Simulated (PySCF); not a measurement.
# C6H9ClO2+ (doublet): open-shell or spin-flip excitations

What do calculations give for the open-shell or spin-flip excitations of C6H9ClO2+ (doublet) (`CC/C(=C/C(=O)Cl)OC`)?

Programs: PySCF 2.14.0, with routines of our own; each step states its level. All values are computed. Atoms count from 0.

### Step 1. The system as given

18 atoms, charge 1, multiplicity 2; geometry from: GFN2-xTB.

### Step 2. Open-shell or spin-flip excitations: unrestricted TDDFT CAM-B3LYP/def2-SVP

The job: settings as JSON, then the geometry in Å.

```
{"job": {"kind": "uabs", "xc": "CAM-B3LYP", "basis": "def2-SVP", "nstates": 10, "tda": false}, "charge": 1, "multiplicity": 2}
C      2.266635     0.354353    -0.308109
C      1.052211    -0.547228    -0.463943
C     -0.274980     0.068681    -0.210332
C     -0.411162     1.371475     0.259398
C     -1.705424     1.940421     0.571426
O     -2.584799     1.795594     1.315473
Cl    -1.747585     3.165119    -0.811711
O     -1.384201    -0.599169    -0.403101
C     -1.391597    -1.954394    -0.794003
H      3.159028    -0.208184    -0.569676
H      2.211108     1.214649    -0.969443
H      2.386534     0.693867     0.717210
H      1.033596    -0.955634    -1.484563
H      1.158071    -1.419955     0.194247
H      0.454921     2.004751     0.370023
H     -2.440232    -2.238550    -0.872204
H     -0.899891    -2.092927    -1.762554
H     -0.890994    -2.586551    -0.054555
```

With the program's defaults for keys left out, this is: unrestricted TDDFT CAM-B3LYP/def2-SVP, vertical, gas phase, core orbitals frozen in the response.

The run is started by

```sh
$ OMP_NUM_THREADS=1 python excited_run.py task.json out
```

The driver reads the jobs from task.json and runs them one after another.

What it wrote:

```text
coarse grid: 15896 points
cycle   1  E = -843.3675678027  dE =  1.924e+00  |g| = 7.376e-01  |ddm| = 3.185e+00
cycle   2  E = -842.9101629969  dE =  4.574e-01  |g| = 1.356e+00  |ddm| = 1.894e+00
cycle   3  E = -843.6166277650  dE = -7.065e-01  |g| = 1.150e-01  |ddm| = 1.173e+00
cycle   4  E = -843.6214169588  dE = -4.789e-03  |g| = 6.955e-02  |ddm| = 1.923e-01
cycle   5  E = -843.6236507825  dE = -2.234e-03  |g| = 1.524e-02  |ddm| = 8.087e-02
cycle   6  E = -843.6237786909  dE = -1.279e-04  |g| = 6.194e-03  |ddm| = 2.248e-02
cycle   7  E = -843.6238131609  dE = -3.447e-05  |g| = 3.208e-03  |ddm| = 1.041e-02
cycle   8  E = -843.6238227771  dE = -9.616e-06  |g| = 1.358e-03  |ddm| = 6.103e-03
final grid: 149760 points
cycle   9  E = -843.7555935902  dE = -4.632e-05  |g| = 3.375e-03  |ddm| = 2.115e-02
cycle  10  E = -843.7555935532  dE =  3.696e-08  |g| = 3.853e-03  |ddm| = 7.414e-03
cycle  11  E = -843.7556003081  dE = -6.755e-06  |g| = 7.871e-04  |ddm| = 4.034e-03
cycle  12  E = -843.7556006825  dE = -3.744e-07  |g| = 3.855e-04  |ddm| = 9.155e-04
cycle  13  E = -843.7556009076  dE = -2.251e-07  |g| = 1.882e-04  |ddm| = 9.516e-04
cycle  14  E = -843.7556009826  dE = -7.502e-08  |g| = 9.961e-05  |ddm| = 5.719e-04
cycle  15  E = -843.7556010127  dE = -3.017e-08  |g| = 3.124e-05  |ddm| = 5.113e-04
cycle  16  E = -843.7556010145  dE = -1.733e-09  |g| = 1.675e-05  |ddm| = 1.102e-04
cycle  17  E = -843.7556010148  dE = -3.245e-10  |g| = 8.644e-06  |ddm| = 3.151e-05
converged SCF energy = -843.7556010148

Static polarisability (au): isotropic 87.826, principal 62.045 79.386 122.049

<S^2> of the reference = 0.7574 (exact 0.7500)

Excitations
state   eV       nm        f      <S^2>   main configurations
  1   2.0771    596.9   0.00114   0.787   Hb->Lb 0.96
  2   2.4307    510.1   0.00050   0.781   H-2b->Lb 0.79, H-1b->Lb 0.18
  3   2.6938    460.3   0.08821   0.780   H-1b->Lb 0.78, H-2b->Lb 0.17
  4   3.6017    344.2   0.00197   0.851   H-4b->Lb 0.67, H-5b->Lb 0.11, H-3b->Lb 0.09
  5   4.0953    302.7   0.03287   0.866   H-3b->Lb 0.67, H-6b->Lb 0.11, H-4b->Lb 0.09
  6   4.5883    270.2   0.00019   2.681   Hb->L+1b 0.33, H-1a->La 0.30, H-1a->L+1a 0.21
  7   4.6640    265.8   0.00075   0.826   H-5b->Lb 0.72, H-3b->Lb 0.12
  8   4.7911    258.8   0.00884   0.839   H-6b->Lb 0.52, Ha->La 0.14, H-4b->Lb 0.10, H-5b->Lb 0.08
  9   5.0430    245.9   0.15560   0.843   Ha->La 0.52, H-6b->Lb 0.22, Hb->L+1b 0.09
 10   5.1803    239.3   0.05646   0.813   Hb->L+1b 0.34, H-1a->La 0.23, Ha->La 0.18, H-1a->L+1a 0.10
```

It took 2 min on 1 thread of Arm Neoverse V1, shared host; peak memory 0.78 GiB.

From this job:

| quantity | value |
| --- | --- |
| ⟨S²⟩ | 0.757 |

Löwdin spin populations:

C0 0.00; C1 0.00; C2 0.10; C3 0.48; C4 -0.01; O5 0.01; Cl6 0.20; O7 0.19; C8 0.00; H9 0.00; H10 0.00; H11 0.00; H12 0.01; H13 0.01; H14 0.00; H15 0.00; H16 0.01; H17 0.01

### Step 3. Open-shell or spin-flip excitations: unrestricted TDDFT CAM-B3LYP/def2-SVP in chloroform

Settings changed since step 2:

```diff
@@ -1,2 +1,2 @@
-{"job": {"kind": "uabs", "xc": "CAM-B3LYP", "basis": "def2-SVP", "nstates": 10, "tda": false}, "charge": 1, "multiplicity": 2}
+{"job": {"kind": "uabs", "xc": "CAM-B3LYP", "basis": "def2-SVP", "nstates": 10, "tda": false, "solvent": "chloroform", "pol": false}, "charge": 1, "multiplicity": 2}
 C      2.266635     0.354353    -0.308109
```

Level: unrestricted TDDFT CAM-B3LYP/def2-SVP, vertical, IEF-PCM chloroform (non-equilibrium linear response), core orbitals frozen in the response.

What it wrote:

```text
coarse grid: 15896 points
cycle   1  E = -843.4625894326  dE =  1.830e+00  |g| = 7.081e-01  |ddm| = 3.185e+00
cycle   2  E = -843.1255033211  dE =  3.371e-01  |g| = 1.218e+00  |ddm| = 1.606e+00
cycle   3  E = -843.6893035244  dE = -5.638e-01  |g| = 1.007e-01  |ddm| = 9.694e-01
cycle   4  E = -843.6933717777  dE = -4.068e-03  |g| = 5.189e-02  |ddm| = 1.512e-01
cycle   5  E = -843.6946390791  dE = -1.267e-03  |g| = 1.287e-02  |ddm| = 5.912e-02
cycle   6  E = -843.6947350219  dE = -9.594e-05  |g| = 6.166e-03  |ddm| = 1.772e-02
cycle   7  E = -843.6947765857  dE = -4.156e-05  |g| = 3.192e-03  |ddm| = 1.110e-02
cycle   8  E = -843.6947909219  dE = -1.434e-05  |g| = 1.370e-03  |ddm| = 7.944e-03
cycle   9  E = -843.6947952364  dE = -4.314e-06  |g| = 6.000e-04  |ddm| = 4.832e-03
final grid: 149760 points
cycle  10  E = -843.8265083227  dE = -4.444e-05  |g| = 3.013e-03  |ddm| = 2.058e-02
cycle  11  E = -843.8265083566  dE = -3.392e-08  |g| = 3.355e-03  |ddm| = 5.659e-03
cycle  12  E = -843.8265128331  dE = -4.476e-06  |g| = 6.451e-04  |ddm| = 2.889e-03
cycle  13  E = -843.8265130225  dE = -1.894e-07  |g| = 2.278e-04  |ddm| = 6.771e-04
cycle  14  E = -843.8265130718  dE = -4.924e-08  |g| = 1.050e-04  |ddm| = 3.671e-04
cycle  15  E = -843.8265130841  dE = -1.234e-08  |g| = 5.974e-05  |ddm| = 1.667e-04
cycle  16  E = -843.8265130951  dE = -1.098e-08  |g| = 3.016e-05  |ddm| = 2.426e-04
cycle  17  E = -843.8265130965  dE = -1.456e-09  |g| = 8.513e-06  |ddm| = 9.668e-05
cycle  18  E = -843.8265130967  dE = -1.078e-10  |g| = 3.420e-06  |ddm| = 2.199e-05
converged SCF energy = -843.8265130967

<S^2> of the reference = 0.7579 (exact 0.7500)

Excitations
state   eV       nm        f      <S^2>   main configurations
  1   2.4972    496.5   0.00400   0.801   Hb->Lb 0.93
  2   2.9255    423.8   0.00379   0.786   H-2b->Lb 0.92
  3   3.0354    408.5   0.08820   0.791   H-1b->Lb 0.92
  4   3.5626    348.0   0.00357   0.858   H-4b->Lb 0.74, H-5b->Lb 0.11
  5   3.9608    313.0   0.04349   0.869   H-3b->Lb 0.78, H-6b->Lb 0.10
  6   4.6036    269.3   0.00327   0.827   H-5b->Lb 0.74, H-4b->Lb 0.09
  7   4.7091    263.3   0.00559   1.306   H-6b->Lb 0.50, Hb->L+1b 0.11, H-3b->Lb 0.10
  8   4.7588    260.5   0.00341   2.216   H-1a->La 0.27, Hb->L+1b 0.24, H-6b->Lb 0.15, H-1a->L+1a 0.14
  9   4.9919    248.4   0.21257   0.839   Ha->La 0.79, H-6b->Lb 0.11
 10   5.2996    234.0   0.01410   0.785   Hb->L+1b 0.43, H-1a->La 0.32, H-1a->L+1a 0.11
```

Wall time 94 s (1 thread of Arm Neoverse V1, shared host); peak memory 0.95 GiB.

Key values:

| quantity | value |
| --- | --- |
| ⟨S²⟩ | 0.758 |

### Step 4. Open-shell or spin-flip excitations: unrestricted TDDFT CAM-B3LYP/6-31G

Settings changed since step 3:

```diff
@@ -1,2 +1,2 @@
-{"job": {"kind": "uabs", "xc": "CAM-B3LYP", "basis": "def2-SVP", "nstates": 10, "tda": false, "solvent": "chloroform", "pol": false}, "charge": 1, "multiplicity": 2}
+{"job": {"kind": "uabs", "xc": "CAM-B3LYP", "basis": "6-31G", "nstates": 25, "tda": false}, "charge": 1, "multiplicity": 2}
 C      2.266635     0.354353    -0.308109
```

Method: unrestricted TDDFT CAM-B3LYP/6-31G, vertical, gas phase, core orbitals frozen in the response.

What it wrote:

```text
coarse grid: 15896 points
cycle   1  E = -843.8180417644  dE =  2.160e+00  |g| = 7.265e-01  |ddm| = 2.872e+00
cycle   2  E = -843.2922373677  dE =  5.258e-01  |g| = 1.425e+00  |ddm| = 2.186e+00
cycle   3  E = -844.0843354975  dE = -7.921e-01  |g| = 1.278e-01  |ddm| = 1.351e+00
cycle   4  E = -844.0917591485  dE = -7.424e-03  |g| = 7.103e-02  |ddm| = 2.360e-01
cycle   5  E = -844.0941812479  dE = -2.422e-03  |g| = 1.756e-02  |ddm| = 8.668e-02
cycle   6  E = -844.0943455723  dE = -1.643e-04  |g| = 6.083e-03  |ddm| = 2.326e-02
cycle   7  E = -844.0943859186  dE = -4.035e-05  |g| = 3.945e-03  |ddm| = 1.322e-02
cycle   8  E = -844.0943985479  dE = -1.263e-05  |g| = 1.204e-03  |ddm| = 6.526e-03
cycle   9  E = -844.0944032764  dE = -4.729e-06  |g| = 6.074e-04  |ddm| = 5.361e-03
final grid: 149760 points
cycle  10  E = -844.0142648630  dE = -1.672e-05  |g| = 2.900e-03  |ddm| = 1.224e-02
cycle  11  E = -844.0142652001  dE = -3.371e-07  |g| = 3.044e-03  |ddm| = 5.814e-03
cycle  12  E = -844.0142694367  dE = -4.237e-06  |g| = 6.699e-04  |ddm| = 3.235e-03
cycle  13  E = -844.0142696336  dE = -1.969e-07  |g| = 1.881e-04  |ddm| = 6.548e-04
cycle  14  E = -844.0142696735  dE = -3.991e-08  |g| = 1.249e-04  |ddm| = 4.036e-04
cycle  15  E = -844.0142696907  dE = -1.727e-08  |g| = 4.949e-05  |ddm| = 2.172e-04
cycle  16  E = -844.0142696991  dE = -8.380e-09  |g| = 3.605e-05  |ddm| = 2.067e-04
cycle  17  E = -844.0142697012  dE = -2.117e-09  |g| = 1.100e-05  |ddm| = 1.184e-04
cycle  18  E = -844.0142697015  dE = -2.408e-10  |g| = 5.113e-06  |ddm| = 3.483e-05
converged SCF energy = -844.0142697015

Static polarisability (au): isotropic 86.164, principal 59.446 76.504 122.542

<S^2> of the reference = 0.7579 (exact 0.7500)

Excitations
state   eV       nm        f      <S^2>   main configurations
  1   2.0192    614.0   0.00343   0.789   Hb->Lb 0.96
  2   2.4225    511.8   0.00031   0.781   H-2b->Lb 0.58, H-1b->Lb 0.39
  3   2.6918    460.6   0.09239   0.780   H-1b->Lb 0.57, H-2b->Lb 0.38
  4   3.4820    356.1   0.00240   0.857   H-3b->Lb 0.66, H-5b->Lb 0.12, H-4b->Lb 0.10
  5   4.0819    303.7   0.03524   0.872   H-4b->Lb 0.66, H-6b->Lb 0.12, H-3b->Lb 0.09
  6   4.4366    279.5   0.00065   2.690   Hb->L+1b 0.38, H-1a->La 0.28, H-1a->L+1a 0.20
  7   4.6598    266.1   0.00039   0.825   H-5b->Lb 0.71, H-3b->Lb 0.14
  8   4.7964    258.5   0.01532   0.819   H-6b->Lb 0.35, Ha->La 0.23, H-4b->Lb 0.17, H-5b->Lb 0.10
  9   4.9757    249.2   0.02863   0.818   Hb->L+1b 0.31, H-6b->Lb 0.23, H-1a->La 0.20
 10   5.1084    242.7   0.16938   0.897   Ha->La 0.49, H-6b->Lb 0.15, H-1a->La 0.10, Hb->L+1b 0.09
 11   5.3466    231.9   0.02079   2.052   H-7b->Lb 0.15, H-1b->L+1b 0.14, H-8b->Lb 0.13, H-2a->La 0.13
 12   5.4988    225.5   0.00180   1.180   H-7b->Lb 0.75
 13   5.8795    210.9   0.00039   1.009   H-8b->Lb 0.70
 14   6.0600    204.6   0.04412   1.163   Ha->L+1a 0.79
 15   6.1668    201.1   0.00020   2.277   H-1a->L+1a 0.36, H-1a->La 0.16, H-2a->La 0.11
 16   6.2903    197.1   0.02651   1.804   H-2b->L+1b 0.46, H-1b->L+1b 0.21, Ha->L+1a 0.09
 17   6.4365    192.6   0.01234   1.145   H-2a->La 0.43, H-2b->L+1b 0.21, H-1b->L+1b 0.10, Hb->L+2b 0.09
 18   6.5709    188.7   0.00460   0.947   H-9b->Lb 0.82
 19   6.7459    183.8   0.00644   1.551   H-3a->La 0.44, Hb->L+2b 0.09
 20   6.8249    181.7   0.01076   1.585   H-11b->Lb 0.25, H-12b->Lb 0.11, H-1b->L+1b 0.10
 21   6.9097    179.4   0.00414   1.980   H-4a->La 0.28, H-1a->L+2a 0.16, H-3a->La 0.09
 22   6.9704    177.9   0.00279   1.881   H-2a->L+1a 0.31, H-11b->Lb 0.14, H-2a->L+2a 0.09
 23   7.0729    175.3   0.01541   1.050   H-10b->Lb 0.80
 24   7.1063    174.5   0.00442   1.881   H-2b->L+2b 0.15, H-12b->Lb 0.12, Ha->L+2a 0.11, H-4a->La 0.09
 25   7.2095    172.0   0.00605   1.459   H-4a->La 0.21, H-12b->Lb 0.15, H-3a->La 0.08
```

Wall time 73 s (1 thread of Arm Neoverse V1, shared host); peak memory 0.58 GiB.

In short:

| quantity | value |
| --- | --- |
| ⟨S²⟩ | 0.758 |

### Step 5. Results

```
                                                                                                           quantity                        value
              lowest and brightest state of nearly pure spin, of 10 (step 2, unrestricted TDDFT CAM-B3LYP/def2-SVP)  2.08 eV; 5.04 eV, f = 0.156
lowest and brightest state of nearly pure spin, of 10 (step 3, unrestricted TDDFT CAM-B3LYP/def2-SVP in chloroform)  2.50 eV; 4.99 eV, f = 0.213
                 lowest and brightest state of nearly pure spin, of 25 (step 4, unrestricted TDDFT CAM-B3LYP/6-31G)  2.02 eV; 5.11 eV, f = 0.169
```

States whose ⟨S²⟩ lies well above the reference's are mixtures of spin states, an artefact of the unrestricted response, and are left out of the summary. The lowest state of nearly pure spin runs from 2.02 to 2.50 eV over the runs.
